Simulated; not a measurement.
# Ni, 1 atoms: phonons on a GPU

The task is the phonons of Ni in a cell of 1 atom at the typed geometry. How long does it take, and what comes out?

Computed with a development build (DFT, PBE, norm-conserving potentials, task phonons, unless a step's input says otherwise).

### Step 1. The system as given

Symmetry: P4/mmm, No. 123, tetragonal system. Conventional cell: a = 2.400 Å, b = 2.400 Å, c = 12.000 Å, α = 90.00°, β = 90.00°, γ = 90.00°. Around Ni (site symmetry 4/mmm) lie 4 Ni at 2.40 Å.

As a file:

```cif
data_structure
_symmetry_space_group_name_H-M 'P 1'
_symmetry_Int_Tables_number 1
_cell_length_a 2.4000
_cell_length_b 2.4000
_cell_length_c 12.0000
_cell_angle_alpha 90.000
_cell_angle_beta 90.000
_cell_angle_gamma 90.000
_cell_volume 69.12
loop_
_atom_site_label
_atom_site_type_symbol
_atom_site_fract_x
_atom_site_fract_y
_atom_site_fract_z
_atom_site_occupancy
Ni1 Ni 0.00000 0.00000 0.50000 1
```

### Step 2. The run

input.yaml

```yaml
crystal:
  lattice: [[2.4,0,0],[0,2.4,0],[0,0,12]]
  atoms:
    - { symbol: Ni, position: [0, 0, 0.5], spin: 1 }
kpoints: { mp_grid: { grid: [12, 12, 1] } }
hamiltonian: { xc: pbe, pseudopotentials: { kind: nc, accuracy: standard } }
magnetization: { spin_polarized: true }
scf: { lower_state_search: "off", occupations: { method: fermi_dirac } }
phonons: { method: dfpt, qmesh: [4, 4, 1] }
```

The run is started by

```
> dft run input.yaml --threads 11 --events-out ev
```

The run wrote its events to ev, one JSON record a line, each with the seconds since the start. This is an excerpt: events on set-up of hardware, phases and memory, routine notices, empty fields, the tables of k points, levels and occupations and some bookkeeping fields are left out, and numbers are rounded. The stream was stored slimmed: long arrays are kept only as their count, sum of squares and largest size, and of events that repeat many times not all were kept.

ev, cut to the lines that bear on the results:

```text
{"event":"step_started","wall_s":0.048,"data":{"kind":"phonons"}}
{"event":"scf_started","wall_s":0.275,"data":{"index":0,"role":"production"}}
[...]
[... left out: 2 scf_iter ...]
[...]
{"event":"phonons/qpoint","wall_s":21.886,"data":{"list":"mesh","iq":3,"n_q":6,"q_frac":[0.0,-0.5,0.0],"n_pairs":49}}
[... left out: 1 nscf, 3 phonons/perturbation ...]
[...]
{"event":"phonons/qpoint","wall_s":28.289,"data":{"list":"mesh","iq":4,"n_q":6,"q_frac":[0.25,0.25,0.0],"n_pairs":144}}
[... left out: 1 nscf, 2 phonons/perturbation, 1 phonons/qpoint_finished ...]
{"event":"phonons/qpoint","wall_s":39.641,"data":{"list":"mesh","iq":5,"n_q":6,"q_frac":[0.25,-0.5,0.0],"n_pairs":84}}
[... left out: 1 nscf, 3 phonons/perturbation ...]
[...]
{"event":"phonons/qpoint","wall_s":50.489,"data":{"list":"mesh","iq":6,"n_q":6,"q_frac":[-0.5,-0.5,0.0],"n_pairs":49}}
{"event":"nscf","wall_s":50.502,"data":{"n_k":56,"n_bands":0,"n_guard_bands":0,"n_alloc":4,"k_batch":28}}
{"event":"phonons/perturbation","wall_s":50.619,"data":{"perturbation":1,"n_perturbations":2,"site":0,"alpha":0,"n_pairs":28}}
{"event":"phonons/perturbation","wall_s":50.619,"data":{"perturbation":2,"n_perturbations":2,"site":0,"alpha":2,"n_pairs":28}}
[...]
{"event":"finished","wall_s":55.584,"data":{"n_iterations":16,"converged":true,"free_energy_ev":-4564.225556,"memory":{"peak_rss_gib":2.653137}}}
{"event":"device_alloc_peak","wall_s":55.631,"data":{"alloc_peak_gib":[3.49611]}}
{"event":"step_finished","wall_s":55.631,"data":{"kind":"phonons"}}
```

Wall time 56 s (1 × NVIDIA GB300 with 11 threads of Arm Neoverse V2 (Grace), shared host); peak host memory 2.7 GiB. GPU memory at its peak: 3.5 GiB.

### Step 3. Read from the stream

Residual in the first SCF:

pass, log10 dr2 and a bar:
```
        1        0.5 ##############################
        2       -0.4 ###########################
        3       -1.0 ##########################
        4       -2.3 #######################
        6       -3.1 #####################
        7       -3.0 #####################
        8       -5.2 ###############
        9       -5.8 ##############
       10       -6.8 ###########
       11       -7.4 ##########
       13       -8.4 #######
       14      -10.9 #
       15      -10.9 #
       16      -11.3
```

The clock, by part of the run:

```csv
stage,seconds,share (%)
start-up,0.28,0
first SCF,3,5
all after it,52,94
```

The modes, cm⁻¹, imaginary ones as negative numbers:

- q = (0.000, 0.000, 0.000): 0, 0, 0
- q = (0.000, 0.250, 0.000): -66, 45, 144
- q = (0.000, -0.500, 0.000): -103, 44, 168
- q = (0.250, 0.250, 0.000): 51, 129, 138
- q = (0.250, -0.500, 0.000): 42, 101, 174
- q = (-0.500, -0.500, 0.000): -8, 173, 173

### Step 4. What came out

| quantity | value |
| --- | --- |
| time per pass of the first SCF | 0.19 s |
| electrons solved for (cell of the last SCF) | 18 |
| SCF passes in all | 16 |
| total and absolute magnetisation | 0.94, 1.04 μB |
| site moments | Ni +0.99 μB |
| highest frequency | 174 cm⁻¹ |
| imaginary modes (beyond 5i cm⁻¹) | 3, the largest 103i cm⁻¹ |
| wall time | 56 s (1 × NVIDIA GB300 with 11 threads of Arm Neoverse V2 (Grace), shared host) |

What this shows: The largest share of the engine's clock (94 %) was the work after the first SCF. The state found has moments that add up almost wholly. Another start could end lower. With one magnetic atom in the cell no antiparallel order can form. Imaginary modes (3) show that the energy falls along them: the cell as typed is not at a minimum, or the mesh is too coarse. 
